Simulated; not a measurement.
# K2Zn: a trial structure relaxed, part 2 of 3

Aim: relax K2Zn from this start, cubic Laves (C15) type (Fd-3m, No. 227), and see where it ends.

DFT PBE, scalar-relativistic, plane waves, PAW. Earlier steps stand in the parts before.

**4. Full relaxation (candidate A)**

The input, input.yaml:

```yaml
crystal:
  lattice:
    - [0.0, 5.7040217937, 5.7040217937]
    - [5.7040217937, 0.0, 5.7040217937]
    - [5.7040217937, 5.7040217937, 0.0]
  atoms:
    - { symbol: K, position: [0.125, 0.125, 0.125] }
    - { symbol: K, position: [0.625, 0.125, 0.125] }
    - { symbol: K, position: [0.125, 0.125, 0.625] }
    - { symbol: K, position: [0.125, 0.625, 0.125] }
    - { symbol: Zn, position: [0.5, 0.5, 0.5] }
    - { symbol: Zn, position: [0.75, 0.75, 0.75] }
basis:
  ecutwfc: 420
kpoints:
  mp_grid: { grid: [6, 6, 6] }
hamiltonian:
  xc: pbe
scf:
  occupations: { method: gaussian, width: 0.1 }
output:
  forces: true
  stress: true
  eigenvalues: true
relax:
  adjacent_minimum: "off"
  f_tol: 0.01
  max_steps: 80
  cell: { stress_tol: 0.05 }
```

Started as:

```sh
> dft run input.yaml --threads 1 --pin off --max-ram 2560MiB --backend cpu --events-out ev --progress --plain --runs-dir out
```

The program printed (excerpt; [...] marks lines left out):

```text
Warning: RAYON_NUM_THREADS=1 ignored (pool sized by the plan → 1); use --threads N
[...]
Pseudopotentials: kind: paw
Pseudopotential: K, paw, valence charge 9, recommended cutoff 420 eV (normal), K.paw
Pseudopotential: Zn, paw, valence charge 12, recommended cutoff 420 eV (normal), Zn.paw
Functional definition: PBE
[...]
Crystal: 6 atoms, lattice volume = 371.171 Å³
[...]
  cell:  # Å, volume = 371.1706 Å³
    - [0.0, 5.7040217937, 5.7040217937]
    - [5.7040217937, 0.0, 5.7040217937]
    - [5.7040217937, 5.7040217937, 0.0]
  atoms:
    - { symbol: K, position: [0.125, 0.125, 0.125] }
    - { symbol: K, position: [0.625, 0.125, 0.125] }
    - { symbol: K, position: [0.125, 0.125, 0.625] }
    - { symbol: K, position: [0.125, 0.625, 0.125] }
    - { symbol: Zn, position: [0.5, 0.5, 0.5] }
    - { symbol: Zn, position: [0.75, 0.75, 0.75] }
```

It took 36 s on 1 thread of Arm Neoverse V1, shared host; peak memory 0.59 GiB.

Step by step:

| step | E - E(step 1) (eV/cell) | largest force component (eV/Å) | pressure (GPa) | volume (Å³) |
| --- | --- | --- | --- | --- |
| 1 | 0.0000 | 0.0000 | 0.00 | 371.17 |
| 2 | 0.0000 | 0.0000 | 0.00 | 371.17 |

Step 1 is the start. Step 2 repeats the geometry before it on a plane-wave basis chosen anew for that cell, so its energy need not be comparable with the rows above.

Lengths and angles in the start's conventional setting:

|  | before | after | change |
| --- | --- | --- | --- |
| a (Å) | 11.408 | 11.408 | 0.0 % |
| b (Å) | 11.408 | 11.408 | 0.0 % |
| c (Å) | 11.408 | 11.408 | 0.0 % |
| volume (Å³/atom) | 61.86 | 61.86 | 0.0 % |
| shortest distance (Å) | 4.033 | 4.033 | 0.0 % |
| space group (0.01 Å) | Fd-3m | Fd-3m | same |

Forces and stress were held to the start's 48 operations: a distortion of lower symmetry was not tested.

**5. Variant: mp_grid.grid [5, 5, 5]**

Changes to input.yaml since step 4:

```diff
@@ -15,3 +15,3 @@
 kpoints:
-  mp_grid: { grid: [6, 6, 6] }
+  mp_grid: { grid: [5, 5, 5] }
 hamiltonian:
@@ -22,8 +22,3 @@
   forces: true
+  eigenvalues: true
   stress: true
-  eigenvalues: true
-relax:
-  adjacent_minimum: "off"
-  f_tol: 0.01
-  max_steps: 80
-  cell: { stress_tol: 0.05 }
```

Started as:

```sh
> dft run input.yaml --threads 1 --pin off --max-ram 2560MiB --backend cpu --events-out ev --progress --plain --runs-dir out
```

The program printed (excerpt; [...] marks lines left out):

```text
Warning: RAYON_NUM_THREADS=1 ignored (pool sized by the plan → 1); use --threads N
[...]
[... 4 set-up lines as earlier in the session ...]
[...]
Crystal: 6 atoms, lattice volume = 371.171 Å³
[...]
  atom   3  K      0.00000000    -0.00000000     0.00000000
  atom   4  K      0.00000000    -0.00000000     0.00000000
  atom   5  Zn     0.00000000     0.00000000     0.00000000
  atom   6  Zn     0.00000000     0.00000000     0.00000000
[...]
--- Stress (GPa, compression-positive) ---
        0.019754      -0.000000      -0.000000
       -0.000000       0.019754       0.000000
       -0.000000      -0.000000       0.019754
  P = ⅓ Tr σ = 0.0198 GPa (0.198 kbar)
--- Band table (eV; the first three rows and the last of 10) ---
[...]
```

Wall time 10 s (1 thread of Arm Neoverse V1, shared host); peak memory 0.52 GiB.

| run | ending | energy change | pressure (GPa) | gap (eV) | force (eV/Å) | cycles | time |
| --- | --- | --- | --- | --- | --- | --- | --- |
| step 4 | converged | 0 | 0.0 | 0.00 | 0.00 | - | 36 s |
| variant | converged | -0.6 meV/atom | 0.0 | 0.00 | 0.00 | 9 | 10 s |

Changing the k-point mesh moves the energy by -0.6 meV/atom. Sampling errors of the energy have no fixed sign.

**6. Stability test: the unmoved cell on a coarse mesh (candidate A)**

Changes to input.yaml since step 4:

```diff
@@ -15,3 +15,3 @@
 kpoints:
-  mp_grid: { grid: [6, 6, 6] }
+  mp_grid: { grid: [4, 4, 4] }
 hamiltonian:
@@ -24,6 +24 @@
   eigenvalues: true
-relax:
-  adjacent_minimum: "off"
-  f_tol: 0.01
-  max_steps: 80
-  cell: { stress_tol: 0.05 }
```

Started as:

```sh
> dft run input.yaml --threads 1 --pin off --max-ram 2560MiB --backend cpu --events-out ev --progress --plain --runs-dir out
```

The program printed (excerpt; [...] marks lines left out):

```text
Warning: RAYON_NUM_THREADS=1 ignored (pool sized by the plan → 1); use --threads N
[...]
[... 4 set-up lines as earlier in the session ...]
[...]
Crystal: 6 atoms, lattice volume = 371.171 Å³
[...]
  atom   3  K      0.00000000    -0.00000000     0.00000000
  atom   4  K      0.00000000    -0.00000000    -0.00000000
  atom   5  Zn     0.00000000     0.00000000     0.00000000
  atom   6  Zn     0.00000000     0.00000000     0.00000000
[...]
--- Stress (GPa, compression-positive) ---
        0.033673      -0.000000      -0.000000
       -0.000000       0.033673       0.000000
        0.000000       0.000000       0.033673
  P = ⅓ Tr σ = 0.0337 GPa (0.337 kbar)
--- Band table (eV; the first three rows and the last of 8) ---
[...]
```

Run time: 8.2 s. Hardware: 1 thread of Arm Neoverse V1, shared host; peak memory 0.51 GiB.

(Part 2 of 3 ends here.)
